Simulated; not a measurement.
# Ba3Ir: the cost of one run

Computed with an electronic-structure code (DFT PBE, scalar-relativistic, plane waves, PAW, unless a step's input says otherwise).

### 1 The starting structure

Symmetry: P6/mmm, No. 191, hexagonal system. Conventional cell: a = 5.874 Å, b = 5.874 Å, c = 6.163 Å, α = 90.00°, β = 90.00°, γ = 120.00°. Ba (site symmetry 6/mmm) is surrounded by 2 Ir at 3.08 Å. Ba (site symmetry -6m2) is surrounded by 3 Ir at 3.39 Å and 3 Ba at 3.39 Å. Ir (site symmetry 6/mmm) has 8 Ba at 3.08 to 3.39 Å as nearest neighbours.

Structure file:

```xyz
4
Lattice="5.8737 0.0000 0.0000 -2.9368 5.0868 0.0000 0.0000 0.0000 6.1630" Properties=species:S:1:pos:R:3 pbc="T T T"
Ba    0.0000    0.0000    3.0815
Ba    0.0000    3.3912    0.0000
Ba    2.9368    1.6956    0.0000
Ir    0.0000    0.0000    0.0000
```

The start is the relaxed end of an invented cell (made as: species swapped into a database cell of Li3N (P6/mmm, No. 191)), taken up again for a closer look.

### 2 The guess as it stands, on a coarse mesh

File input.yaml:

```yaml
crystal:
  lattice:
    - [5.8736848, 0.0, 0.0]
    - [-2.9368424, 5.0867603, 0.0]
    - [0.0, 0.0, 6.1630041]
  atoms:
    - { symbol: Ba, position: [0.0, 0.0, 0.5] }
    - { symbol: Ba, position: [0.3333333, 0.6666667, 0.0] }
    - { symbol: Ba, position: [0.6666667, 0.3333333, 0.0] }
    - { symbol: Ir, position: [0.0, 0.0, 0.0] }
basis:
  ecutwfc: 420
kpoints:
  mp_grid: { grid: [3, 3, 4] }
hamiltonian:
  xc: pbe
scf:
  occupations: { method: gaussian, width: 0.1 }
  lower_state_search: "off"
output:
  forces: true
  stress: true
  eigenvalues: true
```

Run with:

```bash
> dft run input.yaml --threads 1 --pin off --max-ram 3072MiB --backend cpu --events-out ev --progress --plain --runs-dir out
```

**Question.** How long does this run take on 1 thread of Intel Xeon 6975P-C (Granite Rapids), shared host, and how much memory does it need?

About 1.7 s, with a peak of 0.43 GiB.
